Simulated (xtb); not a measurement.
# CH10B2NP (SMILES BN(C)[BH2-][PH3+]): GFN2-xTB

We compute a geometry optimisation of CH10B2NP. 

The calculation is run with xtb 6.7.1.

7 further runs of the same task are left out: 7 set aside as unsound or not needed.

## (1) Starting point

The species is CH10B2NP (15 atoms), meant as a singlet with charge 0. SMILES: `BN(C)[BH2-][PH3+]`. Geometry: relaxed at GFN2-xTB. This is one conformer, not always the lowest. The run starts from this shape.

Bond lengths: B1–N2 1.368 Å, N2–C3 1.449 Å, N2–B4 1.521 Å, B4–P5 1.935 Å, B1–H6 1.193 Å, B1–H7 1.175 Å, C3–H8 1.094 Å, C3–H9 1.089 Å, C3–H10 1.094 Å, B4–H11 1.202 Å, B4–H12 1.202 Å, P5–H13 1.387 Å, P5–H14 1.381 Å, P5–H15 1.381 Å. Some angles: B1–N2–C3 122.0°, B1–N2–B4 126.0°, C3–N2–B4 112.1°, N2–B4–P5 110.7°, N2–B1–H6 117.7°, N2–B1–H7 122.0°, N2–C3–H8 110.4°, N2–C3–H9 110.7°, N2–C3–H10 110.3°, N2–B4–H11 113.4°.

## (2) A structure relaxation at GFN2-xTB

mol.coord

```
$coord
     -0.766170559968     -1.649050605393      2.452675537152  b
      0.647760320999     -1.236202138946      0.327206078479  n
      2.619065922425     -2.965131467628     -0.461244352499  c
      0.385428540379      0.992578646960     -1.467958150871  b
     -2.204365524376      3.296287073707     -0.301260138788  p
     -2.347455586533     -0.127348643539      2.972898242000  h
     -0.458636530447     -3.428416724341      3.744378932378  h
      2.224661182954     -3.689482388458     -2.357149881552  h
      2.760549717376     -4.550649480711      0.843082413241  h
      4.441914639500     -1.991903616184     -0.531939006821  h
      2.240138039915      2.299173084048     -1.561896436526  h
     -0.325921064714      0.404722644111     -3.542707360358  h
     -2.461954092424      5.364006502011     -1.890009583544  h
     -2.022800638322      4.618037114315      1.941126675216  h
     -4.732195469504      2.663398897309     -0.167221864768  h
$end
```

The run is started by

```sh
xtb mol.coord --gfn 2 --opt vtight | tee out.txt
```

The program printed:

```text
* xtb version 6.7.1
   ID    Z sym.   atoms
    1    5 b      1, 4
    2    7 n      2
    3    6 c      3
    4   15 p      5
    5    1 h      6-15

           -------------------------------------------------
          |                Calculation Setup                |
           -------------------------------------------------

          program call               : xtb mol.coord --gfn 2 --opt vtight
          coordinate file            : mol.coord
          omp threads                :                     1

           -------------------------------------------------
          |                 G F N 2 - x T B                 |
           -------------------------------------------------

      * Hamiltonian:
        H0-scaling (s, p, d)           1.850000    2.230000    2.230000
        zeta-weighting                 0.500000
      * Dispersion:
        s8                             2.700000
        a1                             0.520000
        a2                             5.000000
        s9                             5.000000
      * Repulsion:
        kExp                           1.500000    1.000000
        rExp                           1.000000
      * Coulomb:
        alpha                          2.000000
        third order                    shell-resolved
        anisotropic                    true
        a3                             3.000000
        a5                             4.000000
        cn-shift                       1.200000
        cn-exp                         4.000000
        max-rad                        5.000000

          ...................................................
          :                      SETUP                      :
          :.................................................:
          :  # basis functions                  36          :
          :  # atomic orbitals                  35          :
          :  # shells                           21          :
          :  # electrons                        30          :
          :  max. iterations                   250          :
          :  Hamiltonian                  GFN2-xTB          :
          :  restarted?                      false          :
          :  GBSA solvation                  false          :
          :  PC potential                    false          :
          :  electronic temp.          300.0000000     K    :
          :  accuracy                    1.0000000          :
          :  -> integral cutoff          0.2500000E+02      :
          :  -> integral neglect         0.1000000E-07      :
          :  -> SCF convergence          0.1000000E-05 Eh   :
          :  -> wf. convergence          0.1000000E-03 e    :
          :  Broyden damping             0.4000000          :
          :  net charge                          0          :
          :  unpaired electrons                  0          :
          ...................................................

 iter      E             dE          RMSdq      gap      omega  full diag
   1    -15.0857228 -0.150857E+02  0.840E+00    4.36       0.0  T
   2    -15.3104005 -0.224678E+00  0.555E+00    5.04       1.0  T
   3    -15.3299693 -0.195689E-01  0.305E+00    4.87       1.0  T
[... 8 lines of this table left out ...]
  12    -15.3538800 -0.491056E-10  0.157E-04    4.58     164.2  T

   *** convergence criteria satisfied after 12 iterations ***

         #    Occupation            Energy/Eh            Energy/eV
      -------------------------------------------------------------
         1        2.0000           -0.6816996             -18.5500
       ...           ...                  ...                  ...
         9        2.0000           -0.4638998             -12.6234
        10        2.0000           -0.4406672             -11.9912
        11        2.0000           -0.4200505             -11.4302
[... 8 lines of this table left out ...]
        20                         -0.0471906              -1.2841
       ...                                ...                  ...
        35                          1.2926515              35.1748
      -------------------------------------------------------------
                  HL-Gap            0.1681636 Eh            4.5760 eV
             Fermi-level           -0.2716983 Eh           -7.3933 eV

 SCC (total)                   0 d,  0 h,  0 min,  0.016 sec
 SCC setup                      ...        0 min,  0.000 sec (  1.473%)
 Dispersion                     ...        0 min,  0.000 sec (  0.810%)
 classical contributions        ...        0 min,  0.000 sec (  0.529%)
 integral evaluation            ...        0 min,  0.002 sec ( 13.035%)
 iterations                     ...        0 min,  0.007 sec ( 46.669%)
 molecular gradient             ...        0 min,  0.006 sec ( 35.869%)
 printout                       ...        0 min,  0.000 sec (  1.485%)

[... 3 lines left out ...]
         :: total energy             -15.183227524430 Eh    ::
[... 39 lines left out ...]
          :   energy convergence         0.1000000E-06 Eh   :
          :   grad. convergence          0.2000000E-03 Eh/α :
[... 26 lines left out ...]
 * total energy  :   -15.1832275 Eh     change       -0.9342394E-10 Eh
[... 15 lines left out ...]
 * total energy  :   -15.1832285 Eh     change       -0.9535844E-06 Eh
[... 15 lines left out ...]
 * total energy  :   -15.1832292 Eh     change       -0.7091643E-06 Eh
[... 15 lines left out ...]
 * total energy  :   -15.1832298 Eh     change       -0.5647317E-06 Eh
[... 15 lines left out ...]
 * total energy  :   -15.1832304 Eh     change       -0.6506400E-06 Eh
[... 15 lines left out ...]
 * total energy  :   -15.1832313 Eh     change       -0.9035849E-06 Eh
[... 15 lines left out ...]
 * total energy  :   -15.1832320 Eh     change       -0.7424224E-06 Eh
[... 15 lines left out ...]
 * total energy  :   -15.1832324 Eh     change       -0.3864002E-06 Eh
[... 15 lines left out ...]
 * total energy  :   -15.1832326 Eh     change       -0.1347801E-06 Eh
[... 15 lines left out ...]
 * total energy  :   -15.1832326 Eh     change       -0.5785305E-07 Eh
[... 4 lines left out ...]
   *** GEOMETRY OPTIMIZATION CONVERGED AFTER 10 ITERATIONS ***
[... 2 lines left out ...]
 total energy gain   :        -0.0000051 Eh       -0.0032 kcal/mol
[... 15 lines left out ...]
 final structure:
[... 42 lines left out ...]
          |                Final Singlepoint                |
[... 18 lines left out ...]
          :  -> SCF convergence          0.1000000E-05 Eh   :
          :  -> wf. convergence          0.1000000E-03 e    :
[... 10 lines left out ...]
   *** convergence criteria satisfied after 3 iterations ***
[... 25 lines left out ...]
         :::::::::::::::::::::::::::::::::::::::::::::::::::::
         ::                     SUMMARY                     ::
         :::::::::::::::::::::::::::::::::::::::::::::::::::::
         :: total energy             -15.183232627698 Eh    ::
         :: gradient norm              0.000028151523 Eh/a0 ::
         :: HOMO-LUMO gap              4.576075209991 eV    ::
         ::.................................................::
         :: SCC energy               -15.353891302491 Eh    ::
         :: -> isotropic ES            0.061655858468 Eh    ::
         :: -> anisotropic ES          0.010514020691 Eh    ::
         :: -> anisotropic XC          0.007393425009 Eh    ::
         :: -> dispersion             -0.009953826432 Eh    ::
         :: repulsion energy           0.170658674792 Eh    ::
         :: add. restraining           0.000000000000 Eh    ::
         :: total charge              -0.000000000000 e     ::
         :::::::::::::::::::::::::::::::::::::::::::::::::::::

           -------------------------------------------------
          |                Property Printout                |
           -------------------------------------------------

    * Orbital Energies and Occupations

         #    Occupation            Energy/Eh            Energy/eV
      -------------------------------------------------------------
         1        2.0000           -0.6816856             -18.5496
       ...           ...                  ...                  ...
         3        2.0000           -0.5469019             -14.8820
         4        2.0000           -0.5116850             -13.9237
         5        2.0000           -0.4971691             -13.5287
[... 20 lines of this table left out ...]
        26                          0.2218094               6.0357
       ...                                ...                  ...
        35                          1.2928350              35.1798
      -------------------------------------------------------------
                  HL-Gap            0.1681677 Eh            4.5761 eV
             Fermi-level           -0.2717007 Eh           -7.3934 eV

     #   Z          covCN         q      C6AA      α(0)
     1   5 b        2.726     0.220    18.087     7.125
     2   7 n        2.605    -0.221    25.832     7.548
     3   6 c        3.700    -0.034    21.339     6.606
[... 11 lines of this table left out ...]
    15   1 h        0.977     0.064     2.144     2.288

 Mol. C6AA /au·bohr⁶  :       2512.214406
 Mol. C8AA /au·bohr⁸  :      69294.114292
 Mol. α(0) /au        :         81.270374

Wiberg/Mayer (AO) data.
largest (>0.10) Wiberg bond orders for each atom

 ---------------------------------------------------------------------------
     #   Z sym  total        # sym  WBO       # sym  WBO       # sym  WBO
 ---------------------------------------------------------------------------
     1   5 b    3.498 --     2 n    1.529     7 h    0.959     6 h    0.875
     2   7 n    3.513 --     1 b    1.529     3 c    1.019     4 b    0.916
     3   6 c    3.988 --     2 n    1.019     9 h    0.983    10 h    0.978
                             8 h    0.978
     4   5 b    3.533 --     2 n    0.916    12 h    0.885    11 h    0.885
                             5 p    0.726
     5  15 p    3.865 --    13 h    0.939    14 h    0.929    15 h    0.929
                             4 b    0.726
     6   1 h    0.981 --     1 b    0.875
     7   1 h    0.982 --     1 b    0.959
     8   1 h    0.999 --     3 c    0.978
[... 6 lines of this table left out ...]
    15   1 h    0.996 --     5 p    0.929
 ---------------------------------------------------------------------------

Topologies differ in total number of bonds
Writing topology from bond orders to xtbtopo.mol

molecular dipole:
                 x           y           z       tot (Debye)
 q only:       -0.478       0.882      -0.222
   full:       -0.580       0.918      -0.126       2.778
molecular quadrupole (traceless):
                xx          xy          yy          xz          yz          zz
 q only:        1.421      -5.039       3.311       1.222       1.962      -4.732
  q+dip:        1.445      -5.234       3.740       1.718       2.065      -5.185
   full:        1.702      -4.885       3.632       2.179       2.553      -5.335

           -------------------------------------------------
          |                Geometry Summary                 |
           -------------------------------------------------

      molecular mass/u    :       88.6926647
   center of mass at/Å    :       -0.1938428       0.2606353      -0.0007681
  moments of inertia/u·Å² :        0.5993002E+02   0.2410381E+03   0.2894429E+03
rotational constants/cm⁻¹ :        0.2812886E+00   0.6993761E-01   0.5824166E-01

 * 14 selected distances

     #   Z          #   Z                                           value/Å
     1   5 b        2   7 n                                       1.3684172
     2   7 n        3   6 c                                       1.4491261
     2   7 n        4   5 b                                       1.5206521
     4   5 b        5  15 p                                       1.9351516 (max)
     1   5 b        6   1 h                                       1.1936371
     1   5 b        7   1 h                                       1.1748908
     3   6 c        8   1 h                                       1.0940401
     3   6 c        9   1 h                                       1.0889625 (min)
     3   6 c       10   1 h                                       1.0940456
     4   5 b       11   1 h                                       1.2014934
     4   5 b       12   1 h                                       1.2014349
     5  15 p       13   1 h                                       1.3866280
     5  15 p       14   1 h                                       1.3808017
     5  15 p       15   1 h                                       1.3808066

 * 6 distinct bonds (by element types)

   Z      Z             #   av. dist./Å        max./Å        min./Å
   1 H    5 B           4     1.1928640     1.2014934     1.1748908
   1 H    6 C           3     1.0923494     1.0940456     1.0889625
   5 B    7 N           2     1.4445347     1.5206521     1.3684172
   6 C    7 N           1     1.4491261     1.4491261     1.4491261
   1 H   15 P           3     1.3827454     1.3866280     1.3808017
   5 B   15 P           1     1.9351516     1.9351516     1.9351516

optimized geometry written to: xtbopt.coord

           -------------------------------------------------
          | TOTAL ENERGY              -15.183232627698 Eh   |
          | GRADIENT NORM               0.000028151523 Eh/α |
          | HOMO-LUMO GAP               4.576075209991 eV   |
           -------------------------------------------------

------------------------------------------------------------------------
------------------------------------------------------------------------
 total:
 * wall-time:     0 d,  0 h,  0 min,  0.154 sec
 *  cpu-time:     0 d,  0 h,  0 min,  0.152 sec
 * ratio c/w:     0.991 speedup
 SCF:
 * wall-time:     0 d,  0 h,  0 min,  0.016 sec
 *  cpu-time:     0 d,  0 h,  0 min,  0.015 sec
 * ratio c/w:     0.985 speedup
 ANC optimizer:
 * wall-time:     0 d,  0 h,  0 min,  0.119 sec
 *  cpu-time:     0 d,  0 h,  0 min,  0.118 sec
 * ratio c/w:     0.993 speedup
```

Standard error:

```text
normal termination of xtb
```

It took 0.21 s on 1 thread of Intel Xeon at 2.70GHz, shared host.

Steps, from the record of the run:

```
step  energy from the first frame kept (eV)
   0                                 0.0000
   1                                 0.0000
   2                                 0.0000
   3                                -0.0001
   4                                -0.0001
   5                                -0.0001
   6                                -0.0001
   7                                -0.0001
   8                                -0.0001
   9                                -0.0001
```

After the run. Bond lengths: B1–N2 1.368 Å, N2–C3 1.449 Å, N2–B4 1.521 Å, B4–P5 1.935 Å, B1–H6 1.194 Å, B1–H7 1.175 Å, C3–H8 1.094 Å, C3–H9 1.089 Å, C3–H10 1.094 Å, B4–H11 1.201 Å, B4–H12 1.201 Å, P5–H13 1.387 Å, P5–H14 1.381 Å, P5–H15 1.381 Å. Some angles: B1–N2–C3 122.0°, B1–N2–B4 126.0°, C3–N2–B4 112.0°, N2–B4–P5 110.7°, N2–B1–H6 117.7°, N2–B1–H7 122.1°, N2–C3–H8 110.3°, N2–C3–H9 110.7°, N2–C3–H10 110.3°, N2–B4–H11 113.4°.

## (3) Summary of results

Level: GFN2-xTB.

| quantity | value |
| --- | --- |
| total energy at the end | -15.18323 Eh |
| dipole moment | 2.78 D |
| HOMO energy | -9.68 eV |
| LUMO energy | -5.11 eV |
| HOMO–LUMO gap | 4.58 eV |
| dispersion energy | -26.13 kJ/mol |
| mean polarisability (D4 model) | 81.3 bohr³ |

In words: At the final geometry: Bond lengths: B1–N2 1.368 Å, N2–C3 1.449 Å, N2–B4 1.521 Å, B4–P5 1.935 Å, B1–H6 1.194 Å, B1–H7 1.175 Å, C3–H8 1.094 Å, C3–H9 1.089 Å, C3–H10 1.094 Å, B4–H11 1.201 Å, B4–H12 1.201 Å, P5–H13 1.387 Å, P5–H14 1.381 Å, P5–H15 1.381 Å. Some angles: B1–N2–C3 122.0°, B1–N2–B4 126.0°, C3–N2–B4 112.0°, N2–B4–P5 110.7°, N2–B1–H6 117.7°, N2–B1–H7 122.1°, N2–C3–H8 110.3°, N2–C3–H9 110.7°, N2–C3–H10 110.3°, N2–B4–H11 113.4°. The optimisation took 10 steps and changed the energy by -0.000 eV. Mulliken charges run from -0.22 on N2 to +0.22 on B1.
